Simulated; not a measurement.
# CH5ClGe + H2: a complex and its separated parts

Aim: how far the complex at one end of a reaction step lies below its separated, relaxed parts, level by level.

The runs use an electronic-structure code, Gaussian basis; PBE0-D4/def2-TZVP structures, single points in def2-TZVPP, no counterpoise correction.

Levels: SPW92, PBE-D4, BLYP-D4, r2SCAN-D4, B97M-V, PBE0-D4, B3LYP-D4, r2SCAN0-D4, BHLYP-D4, CAM-B3LYP-D4, wB97X-V, wB97M-V, B2PLYP, PBE-QIDH, RPA on PBE, Hartree-Fock, MP2, CCSD, CCSD(T).

Cores are frozen in the correlated methods. Filled d shells of the heavier atoms are correlated. B3LYP uses VWN-RPA correlation. B2PLYP carries no dispersion term here.

94 further runs of the same task are left out: 94 set aside as unsound or not needed. Runs told in other sessions of the task aren't counted.

## (1) Where the work starts

The complex: 10 atoms, charge 0, spin multiplicity 1.

Atoms are counted from 1 here; the program's logs count them from 0.

Bond lengths: Ge1–Cl2 2.167 Å, Ge1–H3 1.536 Å, Ge1–H4 1.536 Å, Ge1–C5 1.939 Å, C5–H8 1.092 Å, C5–H9 1.090 Å, C5–H10 1.090 Å, H6–H7 0.747 Å. Angles: Cl2–Ge1–H3 105.9°, Cl2–Ge1–H4 106.1°, Cl2–Ge1–C5 107.5°, H3–Ge1–H4 110.9°, H3–Ge1–C5 112.9°, H4–Ge1–C5 113.0°, Ge1–C5–H8 109.9°, Ge1–C5–H9 109.8°, Ge1–C5–H10 109.8°, H8–C5–H9 109.1°, H8–C5–H10 109.1°, H9–C5–H10 109.1°.

Geometry (Å):

```
Ge   -0.4826   -0.8077   -0.6411
Cl    1.5629   -1.1525   -1.2668
H    -1.3662   -1.3004   -1.7970
H    -0.6945   -1.6644    0.6155
C    -0.6752    1.0921   -0.3026
H     2.0179   -0.3755    1.7174
H     1.7738   -0.1556    2.3885
H    -1.6976    1.3128    0.0100
H     0.0126    1.3979    0.4855
H    -0.4511    1.6536   -1.2095
```

Its parts: CH5ClGe holds atoms 1, 2, 3, 4, 5, 8, 9, 10; H2 holds atoms 6, 7. Each part counts its atoms afresh in its own runs.

## (2) Relaxing CH5ClGe alone

relax-a/in.yaml reads:

```yaml
crystal:
  periodic: [false, false, false]
  atoms:
    - {symbol: Ge, position_ang: [-0.482621, -0.807725, -0.641104]}
    - {symbol: Cl, position_ang: [1.562857, -1.152537, -1.266807]}
    - {symbol: H, position_ang: [-1.366174, -1.300402, -1.796989]}
    - {symbol: H, position_ang: [-0.694502, -1.664404, 0.615479]}
    - {symbol: C, position_ang: [-0.675221, 1.092072, -0.302591]}
    - {symbol: H, position_ang: [-1.697624, 1.312818, 0.010050]}
    - {symbol: H, position_ang: [0.012583, 1.397862, 0.485513]}
    - {symbol: H, position_ang: [-0.451143, 1.653596, -1.209514]}
basis:
  gaussian: {orbitals: def2-TZVP}
hamiltonian: {xc: pbe0, dispersion: d4}
relax: {f_tol: 0.005, max_steps: 200}
```

The run is started by

```console
> dft run in.yaml --threads 4 --pin off --events-out ev --progress --plain --max-ram 9574MiB
```

Further steps of the session: Relaxing H2 alone; SPW92/def2-TZVPP; PBE-D4/def2-TZVPP; BLYP-D4/def2-TZVPP; r2SCAN-D4/def2-TZVPP; B97M-V/def2-TZVPP; PBE0-D4/def2-TZVPP; B3LYP-D4/def2-TZVPP; r2SCAN0-D4/def2-TZVPP; BHLYP-D4/def2-TZVPP; CAM-B3LYP-D4/def2-TZVPP; wB97X-V/def2-TZVPP; wB97M-V/def2-TZVPP; B2PLYP/def2-TZVPP; PBE-QIDH/def2-TZVPP; RPA on PBE/def2-TZVPP; CCSD(T)/def2-TZVPP; Vibrations of CH5ClGe; Vibrations of H2.

**Question.** What will these runs give? Wanted: complex less parts, CCSD(T)/def2-TZVPP; with zero-point energy; largest T1 diagnostic.

The runs gave:

```
                              quantity           value
complex less parts, CCSD(T)/def2-TZVPP  -0.70 kcal/mol
                with zero-point energy  +0.28 kcal/mol
                 largest T1 diagnostic           0.010
```

In words: At CCSD(T) the complex lies 0.70 kcal/mol below its parts. The functionals run from BLYP-D4, off by -0.01 kcal/mol, to SPW92, off by -0.99 kcal/mol, against CCSD(T). Mean unsigned error by rung: LDA 0.99, GGA 0.22, meta-GGA 0.12, hybrid 0.15, range-separated hybrid 0.18, double hybrid 0.30 kcal/mol. The double hybrids carry no dispersion term here, unlike the levels marked D4 or V. PBE-D4 gives a relative energy 0.43 kcal/mol too low, an error of 61 % of the reference. No counterpoise was applied, and triple zeta lacks some correlation, so the CCSD(T) reference has a basis error of its own, and close matches with it are partly luck.

Run times: 160 of the runs behind this (inputs of 2 to 10 atoms) took 0.1 s to 1.8 min of wall time each (median 2.2 s), on 4 threads of Arm Neoverse V1. Of these: BLYP-D4/def2-TZVPP (7 runs, 2 to 10 atoms), 0.1 to 1.9 s each; B3LYP-D4/def2-TZVPP (7 runs, 2 to 10 atoms), 0.15 to 2.6 s each; PBE0-D4/def2-TZVP relaxation (4 runs, 2 to 8 atoms), 0.2 to 8 s each; r2SCAN0-D4/def2-TZVPP (7 runs, 2 to 10 atoms), 0.35 to 4.6 s each; B97M-V/def2-TZVPP (7 runs, 2 to 10 atoms), 0.2 to 9 s each; PBE0-D4/def2-TZVP (2 runs, 10 atoms), 81 to 96 s each. The times give a sense of scale, and aren't a controlled comparison. The hosts were shared with other jobs. The program was a development build.
